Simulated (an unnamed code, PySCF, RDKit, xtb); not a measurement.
**Isomers of C5H7N3Si, a sample narrowed down**

Which of a sample of isomers of C5H7N3Si is the most stable in the gas at 298.15 K, and what are its properties? The sample is small against all isomers, and the most stable one of this formula need not be in it.

Plan: many cheap relaxations first (GFN2-xTB), then density-functional screening, relaxation at PBE-D3(BJ)/def2-SVP, vibrations (at GFN2-xTB) and a final energy. The numbers are computed, not measured.

### Step 1. Candidates

Isomers were taken from a list of plausible structures; this is a sample, not all of them. That gives 10 candidates.

```csv
label,SMILES,spin
c005,N#C[C@H]([SiH3])c1cn[nH]c1,singlet
c011,C#CCn1ncc([SiH3])n1,singlet
c093,C#Cc1nnc([SiH3])n1C,singlet
c274,N#Cc1c(N)ccn1[SiH3],singlet
c437,C#Cc1nnc(C)n1[SiH3],singlet
c561,C#Cc1cn([SiH2]N)cn1,singlet
c612,C#Cc1nnc(C[SiH3])[nH]1,singlet
c785,C[Si@H](C#N)c1cn[nH]c1,singlet
c809,Cc1ncn([SiH3])c1C#N,singlet
c825,C#C[Si@](C#N)(N=C)NC,singlet
```

Candidates are built by distance geometry, with a force field where one applies, in up to four conformers (letters a to d).

### Step 2. Search with GFN2-xTB

All 14 starts are relaxed the same way. One of them, c011a (taken from a list of plausible isomers, embedded by distance geometry and MMFF94), in full:

start.xyz

```xyz
16
c011a
C     -2.111408     2.749361    -0.595061
C     -1.251775     1.954498    -0.826249
C     -0.233738     0.958149    -1.185139
C      0.867295    -0.843312     1.589413
C     -0.074859    -1.683313     1.102350
N      0.015452     0.028302    -0.138026
N      0.996099     0.255580     0.822789
N     -0.657007    -1.123015    -0.019169
Si    -0.536335    -3.341587     1.838359
H     -2.864325     3.480343    -0.353865
H     -0.522855     0.357343    -2.069902
H      0.693251     1.412915    -1.437967
H      1.534854    -0.964327     2.440681
H     -1.967284    -3.333836     2.300840
H     -0.289016    -4.495469     0.905119
H      0.307722    -3.605808     3.073543
```

Command:

```console
$ xtb start.xyz --gfn 2 --opt
```

Log (excerpt; [...] marks lines left out):

```text
* xtb version 6.7.1
[...]
          :  # basis functions                  49          :
[...]
          :  # electrons                        46          :
[...]
          :  Hamiltonian                  GFN2-xTB          :
[...]
          :  net charge                          0          :
          :  unpaired electrons                  0          :
[...]
   *** convergence criteria satisfied after 13 iterations ***
[...]
   *** GEOMETRY OPTIMIZATION CONVERGED AFTER 13 ITERATIONS ***
[...]
   *** convergence criteria satisfied after 3 iterations ***
[...]
         ::                     SUMMARY                     ::
         :::::::::::::::::::::::::::::::::::::::::::::::::::::
         :: total energy             -24.678880382315 Eh    ::
         :: gradient norm              0.000486023419 Eh/a0 ::
         :: HOMO-LUMO gap              4.250924275153 eV    ::
         ::.................................................::
         :: SCC energy               -25.063450325917 Eh    ::
         :: -> isotropic ES            0.027778459643 Eh    ::
         :: -> anisotropic ES          0.001553782874 Eh    ::
         :: -> anisotropic XC          0.026808285342 Eh    ::
         :: -> dispersion             -0.012995944792 Eh    ::
         :: repulsion energy           0.384569943602 Eh    ::
         :: add. restraining           0.000000000000 Eh    ::
         :: total charge              -0.000000000000 e     ::
         :::::::::::::::::::::::::::::::::::::::::::::::::::::
[...]
        23        2.0000           -0.3958991             -10.7730 (HOMO)
        24                         -0.2396805              -6.5220 (LUMO)
[...]
          | TOTAL ENERGY              -24.678880382315 Eh   |
          | GRADIENT NORM               0.000486023419 Eh/α |
          | HOMO-LUMO GAP               4.250924275153 eV   |
           -------------------------------------------------
[...]
```

### Step 3. What the search left

14 of the 14 relaxations converged. 14 distinct structures remain:

```csv
label,start,SMILES after,spin,energy (kcal/mol)
c809a,drawn,Cc1ncn([SiH3])c1C#N,singlet,0.0
c274a,drawn,N#Cc1c(N)ccn1[SiH3],singlet,10.7
c561a,drawn,C#Cc1cn([SiH2]N)cn1,singlet,18.5
c561b,drawn,C#Cc1cn([SiH2]N)cn1,singlet,19.7
c437a,drawn,C#Cc1nnc(C)n1[SiH3],singlet,28.2
c005a,drawn,N#C[C@H]([SiH3])c1cn[nH]c1,singlet,40.7
c093a,drawn,C#Cc1nnc([SiH3])n1C,singlet,51.3
c612a,drawn,C#Cc1nnc(C[SiH3])[nH]1,singlet,53.2
c785a,drawn,C[Si@H](C#N)c1cn[nH]c1,singlet,57.0
c011a,drawn,C#CCn1ncc([SiH3])n1,singlet,64.2
c825d,drawn,C#C[Si@](C#N)(N=C)NC,singlet,94.5
c825b,drawn,C#C[Si@](C#N)(N=C)NC,singlet,94.6
c825c,drawn,C#C[Si@](C#N)(N=C)NC,singlet,94.7
c825a,drawn,C#C[Si@](C#N)(N=C)NC,singlet,95.6
```

### Step 4. Second filter: single points

A choice of the minima (the low ones first, few conformers of a pattern, up to a cap) and the lowest that fell apart get a single point at r2SCAN-D4/def2-SVP on the tight-binding geometry, and one at HF/STO-3G for comparison. The lowest singlets are also tried as triplets at the same geometry (label ending in t). The first, c809a:

input.yaml

```yaml
crystal:
  periodic: [false, false, false]
  atoms:
    - {symbol: C, position_ang: [-0.411500, 1.418548, -1.391406]}
    - {symbol: C, position_ang: [-0.391882, 0.640092, -0.128393]}
    - {symbol: C, position_ang: [-0.363141, 0.273733, 1.968795]}
    - {symbol: C, position_ang: [-0.383001, -0.732544, 0.049744]}
    - {symbol: C, position_ang: [-0.391972, -1.754451, -0.896652]}
    - {symbol: "N", position_ang: [-0.378787, 1.235130, 1.092123]}
    - {symbol: "N", position_ang: [-0.364107, -0.963337, 1.415059]}
    - {symbol: N, position_ang: [-0.401025, -2.578008, -1.698339]}
    - {symbol: Si, position_ang: [-0.345654, -2.541316, 2.194875]}
    - {symbol: H, position_ang: [-1.301631, 1.181181, -1.972942]}
    - {symbol: H, position_ang: [0.459415, 1.180128, -2.000850]}
    - {symbol: H, position_ang: [-0.407430, 2.478389, -1.154194]}
    - {symbol: H, position_ang: [-0.349571, 0.422084, 3.029715]}
    - {symbol: H, position_ang: [-0.322729, -2.207134, 3.615038]}
    - {symbol: H, position_ang: [0.867073, -3.214800, 1.742148]}
    - {symbol: H, position_ang: [-1.567883, -3.223892, 1.783901]}
basis:
  gaussian:
    orbitals: def2-SVP
hamiltonian:
  xc: {name: r2SCAN}
  dispersion: d4
scf:
  lower_state_search: off
output: {orbitals: {seedname: orbitals}}
```

Command:

```console
$ dft run input.yaml --threads 2 --pin off --max-ram 5220MiB --events-out events.jsonl --progress --plain --runs-dir runs
```

Log (excerpt; [...] marks lines left out):

```text
Warning: RAYON_NUM_THREADS=2 ignored (pool sized by the plan → 2); use --threads N
Functional definition: r2SCAN
  name "r2SCAN"
[...]
1908 factors; their error is unknown
[...]
mean field -17630.32817258 eV, -647.9026100766 hartree, gradient 4.7e-6 eV, S^2 0.000000; 0 other end points of the search recorded, 0 dependent functions left out
reference -17630.32818393 eV, -647.9026104939 hartree; 36, 36 occupied and 129, 129 virtual orbitals, 1908 factors
Total energy: -17630.45950375 eV, -647.9074364080 hartree
Checks for a lower state left out: stability, starts, cluster_reference, orbital_swaps, neighbouring_geometries, increment
```

Wall time 3.3 s (2 threads of Intel Xeon 6975P-C (Granite Rapids), shared host); peak memory 0.24 GiB.

Relative energies in kcal/mol, each column from its lowest structure that stays in one piece:

```csv
label,SMILES,spin,GFN2-xTB,HF/STO-3G,r2SCAN-D4/def2-SVP
c809a,Cc1ncn([SiH3])c1C#N,singlet,0.0,0.0,0.0
c274a,N#Cc1c(N)ccn1[SiH3],singlet,10.7,18.3,4.0
c561b,C#Cc1cn([SiH2]N)cn1,singlet,19.7,40.2,16.6
c561a,C#Cc1cn([SiH2]N)cn1,singlet,18.5,43.1,18.6
c437a,C#Cc1nnc(C)n1[SiH3],singlet,28.2,48.6,47.3
c274at,N#Cc1c(N)ccn1[SiH3],triplet,–,–,79.2
c809at,Cc1ncn([SiH3])c1C#N,triplet,–,–,79.8
c561bt,C#Cc1cn([SiH2]N)cn1,triplet,–,–,101.1
```

### Step 5. Relaxing the best candidates

3 candidates are relaxed at PBE-D3(BJ)/def2-SVP (chosen among the lowest in one piece). The first, c809a:

input.yaml: that of step 4 with these lines changed.

```diff
@@ -1 +1,4 @@
+basis:
+  gaussian:
+    orbitals: def2-SVP
 crystal:
@@ -8,5 +11,5 @@
     - {symbol: C, position_ang: [-0.391972, -1.754451, -0.896652]}
-    - {symbol: "N", position_ang: [-0.378787, 1.235130, 1.092123]}
+    - {symbol: N, position_ang: [-0.378787, 1.235130, 1.092123]}
     - {symbol: "N", position_ang: [-0.364107, -0.963337, 1.415059]}
-    - {symbol: N, position_ang: [-0.401025, -2.578008, -1.698339]}
+    - {symbol: "N", position_ang: [-0.401025, -2.578008, -1.698339]}
     - {symbol: Si, position_ang: [-0.345654, -2.541316, 2.194875]}
@@ -19,10 +22,8 @@
     - {symbol: H, position_ang: [-1.567883, -3.223892, 1.783901]}
-basis:
-  gaussian:
-    orbitals: def2-SVP
-hamiltonian:
-  xc: {name: r2SCAN}
-  dispersion: d4
 scf:
   lower_state_search: off
-output: {orbitals: {seedname: orbitals}}
+relax:
+  f_tol: 0.006
+hamiltonian:
+  xc: {name: PBE}
+  dispersion: d3bj
```

Command:

```console
$ dft run input.yaml --threads 2 --pin off --max-ram 5220MiB --events-out events.jsonl --progress --plain --runs-dir runs
```

Log:

```text
Warning: RAYON_NUM_THREADS=2 ignored (pool sized by the plan → 2); use --threads N
The last accepted step is kept in runs//last_step.txt (removed where the run ends without a failure and the disk answers)
Functional definition: PBE
  name "PBE"
  parameter kappa = 0.804
  parameter beta = 0.06672455060314922
  exchange = pbe_x(kappa = kappa, mu = beta*pi^2/3)
  correlation = pbe_c(beta = beta)
these checks for a lower state are left out or cut short: stability, starts, cluster_reference, orbital_swaps, neighbouring_geometries, increment
1908 factors; their error is unknown
mean field evaluation 1: about -17608.6041 eV, gradient 7.1e1 eV
mean field evaluation 2: about -17584.4406 eV, gradient 1.2e2 eV
mean field evaluation 4: about -17620.3065 eV, gradient 1.5e1 eV
mean field evaluation 8: about -17620.8071 eV, gradient 2.8e-1 eV
mean field evaluation 16: about -17620.6774 eV, gradient 9.8e-3 eV
mean field -17620.67736291 eV, -647.5479493628 hartree, gradient 4.5e-6 eV, S^2 0.000000; 0 other end points of the search recorded, 0 dependent functions left out
the calculation of the forces begins
reference -17620.67740429 eV, -647.5479508836 hartree; 36, 36 occupied and 129, 129 virtual orbitals, 1908 factors
relax step   1: F+E_penalty+E_count = -17621.14125294 eV  Δ(F+E_penalty+E_count) = +0.000e0 eV  max|allowed force component| = 2.481e0 eV/Å  Δτ_max = 0.0000 Å  (24 SCF iters, accepted)
these checks for a lower state are left out or cut short: stability, starts, cluster_reference, orbital_swaps, neighbouring_geometries, increment
1908 factors; their error is unknown
mean field evaluation 32: about -17620.8931 eV, gradient 2.3e-4 eV
mean field -17620.89309940 eV, -647.5558775326 hartree, gradient 2.1e-6 eV, S^2 0.000000; 0 other end points of the search recorded, 0 dependent functions left out
the calculation of the forces begins
reference -17620.89314118 eV, -647.5558790682 hartree; 36, 36 occupied and 129, 129 virtual orbitals, 1908 factors
relax step   2: F+E_penalty+E_count = -17621.35393088 eV  Δ(F+E_penalty+E_count) = -2.127e-1 eV  max|allowed force component| = 3.951e-1 eV/Å  Δτ_max = 0.0834 Å  (24 SCF iters, accepted)
these checks for a lower state are left out or cut short: stability, starts, cluster_reference, orbital_swaps, neighbouring_geometries, increment
1908 factors; their error is unknown
mean field -17620.91092927 eV, -647.5565327681 hartree, gradient 2.2e-6 eV, S^2 0.000000; 0 other end points of the search recorded, 0 dependent functions left out
the calculation of the forces begins
reference -17620.91097119 eV, -647.5565343090 hartree; 36, 36 occupied and 129, 129 virtual orbitals, 1908 factors
relax step   3: F+E_penalty+E_count = -17621.37101107 eV  Δ(F+E_penalty+E_count) = -1.708e-2 eV  max|allowed force component| = 1.380e-1 eV/Å  Δτ_max = 0.0251 Å  (25 SCF iters, accepted)
[... 5 lines left out ...]
relax step   4: F+E_penalty+E_count = -17621.37189881 eV  Δ(F+E_penalty+E_count) = -8.877e-4 eV  max|allowed force component| = 3.805e-2 eV/Å  Δτ_max = 0.0060 Å  (25 SCF iters, accepted)
[... 5 lines left out ...]
relax step   5: F+E_penalty+E_count = -17621.37213862 eV  Δ(F+E_penalty+E_count) = -2.398e-4 eV  max|allowed force component| = 2.408e-2 eV/Å  Δτ_max = 0.0066 Å  (25 SCF iters, accepted)
[... 5 lines left out ...]
relax step   6: F+E_penalty+E_count = -17621.37222989 eV  Δ(F+E_penalty+E_count) = -9.127e-5 eV  max|allowed force component| = 2.549e-2 eV/Å  Δτ_max = 0.0070 Å  (25 SCF iters, accepted)
[... 6 lines left out ...]
relax step   7: F+E_penalty+E_count = -17621.37228474 eV  Δ(F+E_penalty+E_count) = -5.486e-5 eV  max|allowed force component| = 1.281e-2 eV/Å  Δτ_max = 0.0019 Å  (25 SCF iters, accepted)
these checks for a lower state are left out or cut short: stability, starts, cluster_reference, orbital_swaps, neighbouring_geometries, increment
1908 factors; their error is unknown
mean field -17620.91258083 eV, -647.5565934621 hartree, gradient 2.2e-6 eV, S^2 0.000000; 0 other end points of the search recorded, 0 dependent functions left out
the calculation of the forces begins
reference -17620.91262273 eV, -647.5565950017 hartree; 36, 36 occupied and 129, 129 virtual orbitals, 1908 factors
relax step   8: F+E_penalty+E_count = -17621.37229969 eV  Δ(F+E_penalty+E_count) = -1.495e-5 eV  max|allowed force component| = 4.254e-3 eV/Å  Δτ_max = 0.0018 Å  (25 SCF iters, accepted)
Total energy: -17621.37234159 eV, -647.5734893581 hartree
Atom 0 at    -0.413032     1.455883    -1.416034 Å, force     0.000317    -0.000310     0.000453 eV/Å
Atom 1 at    -0.391948     0.677460    -0.141250 Å, force     0.002113    -0.002011    -0.002290 eV/Å
Atom 2 at    -0.361859     0.289158     1.981093 Å, force     0.002504     0.001873     0.000230 eV/Å
Atom 3 at    -0.383309    -0.717739     0.021039 Å, force    -0.000270    -0.001274     0.000298 eV/Å
Atom 4 at    -0.391228    -1.759734    -0.935392 Å, force    -0.000128     0.004235    -0.004254 eV/Å
Atom 5 at    -0.377865     1.272798     1.095110 Å, force    -0.003297     0.000600     0.001925 eV/Å
Atom 6 at    -0.363731    -0.960064     1.402265 Å, force    -0.001849     0.000594     0.001684 eV/Å
Atom 7 at    -0.397900    -2.620058    -1.739402 Å, force     0.000044    -0.002263     0.002565 eV/Å
Atom 8 at    -0.345909    -2.566911     2.222506 Å, force     0.002022    -0.004138     0.002136 eV/Å
Atom 9 at    -1.316934     1.228425    -2.017316 Å, force    -0.000299     0.000243     0.000154 eV/Å
Atom 10 at     0.466069     1.222410    -2.050700 Å, force    -0.000164    -0.000183    -0.000222 eV/Å
Atom 11 at    -0.405552     2.536331    -1.184280 Å, force     0.000221     0.000036    -0.000171 eV/Å
Atom 12 at    -0.347756     0.416219     3.072236 Å, force     0.000147     0.000136     0.000051 eV/Å
Atom 13 at    -0.324459    -2.228167     3.680693 Å, force    -0.001161     0.000796    -0.000128 eV/Å
Atom 14 at     0.884868    -3.311598     1.810172 Å, force    -0.000216     0.000413    -0.001491 eV/Å
Atom 15 at    -1.583280    -3.320610     1.847882 Å, force     0.000015     0.001254    -0.000941 eV/Å
Dipole moment:     0.008003    -0.009024     0.644031 e Å
Checks for a lower state left out: stability, starts, cluster_reference, orbital_swaps, neighbouring_geometries, increment
```

Wall time 17 s (2 threads of Intel Xeon 6975P-C (Granite Rapids), shared host); peak memory 0.24 GiB.

Energy change by step (eV): 0.0000, -0.2127, -0.2298, -0.2306, -0.2309, -0.2310, -0.2310, -0.2310.

After the run. Bond lengths: C1–C2 1.494 Å, C2–C4 1.405 Å, C4–C5 1.414 Å, C2–N6 1.372 Å, C3–N6 1.324 Å, C3–N7 1.377 Å, C4–N7 1.402 Å, C5–N8 1.178 Å, N7–Si9 1.804 Å, C1–H10 1.109 Å, C1–H11 1.109 Å, C1–H12 1.105 Å, C3–H13 1.099 Å, Si9–H14 1.497 Å, Si9–H15 1.496 Å, Si9–H16 1.496 Å. Some angles: C1–C2–C4 128.0°, C1–C2–N6 122.9°, C4–C2–N6 109.1°, C2–C4–C5 130.8°, C2–C4–N7 106.6°, C5–C4–N7 122.6°, C4–C5–N8 179.5°, C2–N6–C3 106.3°, N6–C3–N7 113.1°, C3–N7–C4 104.9°.

[end of part 1 of 3]
